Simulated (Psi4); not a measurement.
**BLYP/def2-SVP (core potential) run of HgCl2 (SMILES [Cl][Hg][Cl])**

Aim: the energy change on altering one bond length of HgCl2 at BLYP/def2-SVP (core potential), from 2 runs. 

The calculation is run with Psi4 1.11.

4 further runs of the same task are left out: 3 that didn't finish, 1 set aside as unsound or not needed.

## 1. The system as given

HgCl2: 3 atoms, total charge 0, spin state singlet. As SMILES, `[Cl][Hg][Cl]`. The shape comes from GFN2-xTB, which is rough for such elements, and wasn't checked as a minimum.

Bond lengths: Hg1–Cl2 2.300 Å, Hg1–Cl3 2.303 Å. Angles: Cl2–Hg1–Cl3 179.5°.

## 2. The energy at BLYP/def2-SVP (core potential)

File job.json:

```json
{
 "schema_name": "qcschema_input",
 "schema_version": 1,
 "molecule": {
  "schema_name": "qcschema_molecule",
  "schema_version": 2,
  "symbols": ["Hg", "Cl", "Cl"],
  "geometry": [-0.01148953, -0.00663294, 0.00154958, -0.02777897, -0.03839923, 4.34844879, 0.03926851, 0.04503217, -4.34999836],
  "molecular_charge": 0,
  "molecular_multiplicity": 1,
  "fix_symmetry": "c1"
 },
 "driver": "energy",
 "model": {
  "method": "blyp",
  "basis": "def2-SVP"
 },
 "keywords": {
  "puream": true,
  "e_convergence": 1e-09,
  "d_convergence": 1e-08,
  "scf_type": "pk",
  "dft_radial_points": 99,
  "dft_spherical_points": 590,
  "scf_properties": ["MAYER_INDICES", "WIBERG_LOWDIN_INDICES", "LOWDIN_CHARGES"]
 }
}
```

On the command line:

```bash
$ psi4 --qcschema job.json -n 1 --memory 1600MB
```

stdout:

```text
[...]
    !!!  WARNING: ECP capability is in beta. Please check occupations closely.  !!!
[...]
  Running in c1 symmetry.
[...]
  Nuclear repulsion =  189.558138755338064
[...]
  Multiplicity = 1
[...]
  Nalpha       = 27
  Nbeta        = 27
[...]
    Number of basis functions: 68
[...]
   @RKS iter   1: -1073.54611144900991   -7.04189e-01   5.46218e-03 DIIS/ADIIS
[...]
   @RKS iter  11: -1073.61987312970109   -1.59162e-12   8.79978e-10 DIIS
[...]
    Orbital Energies [Eh]
    ---------------------
    Doubly Occupied:
       1A   -100.704476     2A   -100.704212     3A     -9.169269
       4A     -9.168972     5A     -7.007581     6A     -7.007302
       7A     -6.997760     8A     -6.997760     9A     -6.997480
      10A     -6.997480    11A     -4.371576    12A     -2.552110
      13A     -2.539415    14A     -2.539415    15A     -0.738102
      16A     -0.719590    17A     -0.479255    18A     -0.461107
      19A     -0.461106    20A     -0.441526    21A     -0.441525
      22A     -0.354223    23A     -0.318849    24A     -0.279796
      25A     -0.279795    26A     -0.259039    27A     -0.259038
[...]
  @RKS Final Energy: -1073.61987312970109
   => Energetics <=
    Nuclear Repulsion Energy =            189.5581387553380637
    One-Electron Energy =               -1917.9048315465884116
    Two-Electron Energy =                 725.1304283486695113
    DFT Exchange-Correlation Energy =     -70.4036086871201263
    Empirical Dispersion Energy =           0.0000000000000000
    VV10 Nonlocal Energy =                  0.0000000000000000
    Total Energy =                      -1073.6198731297010909
[...]
 Multipole Moments:
 ------------------------------------------------------------------------------------
     Multipole            Electronic (a.u.)      Nuclear  (a.u.)        Total (a.u.)
 ------------------------------------------------------------------------------------
 L = 1.  Multiply by 2.5417464519 to convert [e a0] to [Debye]
 Dipole X            :          0.4079431           -0.4002024            0.0077407
 Dipole Y            :          0.0504148           -0.0467449            0.0036699
 Dipole Z            :          0.0000000           -0.0000000            0.0000000
 Magnitude           :                                                    0.0085666
[...]
```

The result, in JSON:

```text
{
 "driver": "energy",
 "model": {
  "method": "blyp",
  "basis": "def2-SVP"
 },
 "success": true,
 "return_result": -1073.619873129701,
 "properties": {
  "calcinfo_nbasis": 68,
  "calcinfo_nmo": 68,
  "calcinfo_nalpha": 27,
  "calcinfo_nbeta": 27,
  "calcinfo_natom": 3,
  "nuclear_repulsion_energy": 189.55813875533806,
  "return_energy": -1073.619873129701,
  "scf_one_electron_energy": -1917.9048315465884,
  "scf_two_electron_energy": 725.1304283486695,
  "scf_xc_energy": -70.40360868712013,
  "scf_dipole_moment": [0.007740736404472703, 0.0036699169982394864, 1.7788232910778526e-09],
  "scf_total_energy": -1073.619873129701,
  "scf_iterations": 11
 }
}
```

Wall time 4.2 s (1 thread of Intel Xeon Platinum 8559C (Emerald Rapids), shared host); peak memory 0.48 GiB.

## 3. The distorted shape at the same level

File calc.py:

```python
import psi4

psi4.set_memory('1600 MB')
psi4.set_num_threads(1)
psi4.set_output_file('cl2hg.out', False)

molecule = psi4.geometry("""
Hg    -0.003494     0.001533    -0.689299
Cl    -0.014700    -0.020320     2.301100
Cl     0.023366     0.028873    -2.992039
units angstrom
symmetry c1
""")

options = {'basis': 'def2-SVP', 'puream': True, 'e_convergence': 1e-09, 'd_convergence': 1e-08, 'scf_type': 'pk', 'dft_radial_points': 99, 'dft_spherical_points': 590}
psi4.set_options(options)

energy_value, wavefunction = psi4.energy('blyp', return_wfn=True)
print(f'total energy {energy_value:.8f} hartree = {energy_value * 27.211386:.5f} eV')
```

On the command line:

```bash
$ python calc.py
```

cl2hg.out:

```text
[...]
    !!!  WARNING: ECP capability is in beta. Please check occupations closely.  !!!
[...]
  Running in c1 symmetry.
[...]
  Nuclear repulsion =  167.176777731158239
[...]
  Multiplicity = 1
[...]
  Nalpha       = 27
  Nbeta        = 27
[...]
    Number of basis functions: 68
[...]
   @RKS iter   1: -1073.45371011155930   -8.49026e-01   6.30301e-03 DIIS/ADIIS
[...]
   @RKS iter  14: -1073.57619275967318   -6.82121e-13   7.63883e-10 DIIS
[...]
    Orbital Energies [Eh]
    ---------------------
    Doubly Occupied:
       1A   -100.726727     2A   -100.677551     3A     -9.191333
       4A     -9.139097     5A     -7.030477     6A     -7.019482
       7A     -7.019482     8A     -6.979461     9A     -6.967258
      10A     -6.967258    11A     -4.375654    12A     -2.553092
      13A     -2.545086    14A     -2.545086    15A     -0.748029
      16A     -0.673725    17A     -0.475221    18A     -0.460425
      19A     -0.460425    20A     -0.448837    21A     -0.448837
      22A     -0.361216    23A     -0.287064    24A     -0.287062
      25A     -0.283653    26A     -0.234070    27A     -0.234070
[...]
  @RKS Final Energy: -1073.57619275967318
   => Energetics <=
    Nuclear Repulsion Energy =            167.1767777311582392
    One-Electron Energy =               -1873.3094670166985907
    Two-Electron Energy =                 702.8958449100559847
    DFT Exchange-Correlation Energy =     -70.3393483841886535
    Empirical Dispersion Energy =           0.0000000000000000
    VV10 Nonlocal Energy =                  0.0000000000000000
    Total Energy =                      -1073.5761927596731766
[...]
 Multipole Moments:
 ------------------------------------------------------------------------------------
     Multipole            Electronic (a.u.)      Nuclear  (a.u.)        Total (a.u.)
 ------------------------------------------------------------------------------------
 L = 1.  Multiply by 2.5417464519 to convert [e a0] to [Debye]
 Dipole X            :          0.3106823           -0.3097663            0.0009160
 Dipole Y            :        -13.8591556           13.0668818           -0.7922739
 Dipole Z            :          0.0000000           -0.0000000            0.0000000
 Magnitude           :                                                    0.7922744
[...]
```

Standard output:

```text
total energy -1073.57619276 hartree = -29213.49618 eV
```

It took 4.5 s on 1 thread of Intel Xeon Platinum 8559C (Emerald Rapids), shared host; peak memory 0.48 GiB.

## 4. Results

At BLYP/def2-SVP (core potential):

```
                                                           quantity           value
                                          first shape: total energy  -1073.61987 Eh
                                         first shape: dipole moment          0.02 D
                                           first shape: HOMO energy        -7.05 eV
                                           first shape: LUMO energy        -3.25 eV
                                         first shape: HOMO–LUMO gap         3.80 eV
                                      distorted shape: total energy  -1073.57619 Eh
                                     distorted shape: dipole moment          2.01 D
                                       distorted shape: HOMO energy        -6.37 eV
                                       distorted shape: LUMO energy        -5.10 eV
                                     distorted shape: HOMO–LUMO gap         1.27 eV
energy change with the Hg1–Cl2 bond stretched from 2.300 to 2.990 Å        1.189 eV
```

With the Hg1–Cl2 bond stretched from 2.300 to 2.990 Å the energy rises by 1.19 eV (27 kcal/mol). The first shape isn't relaxed at this level, so the change isn't measured from a minimum.
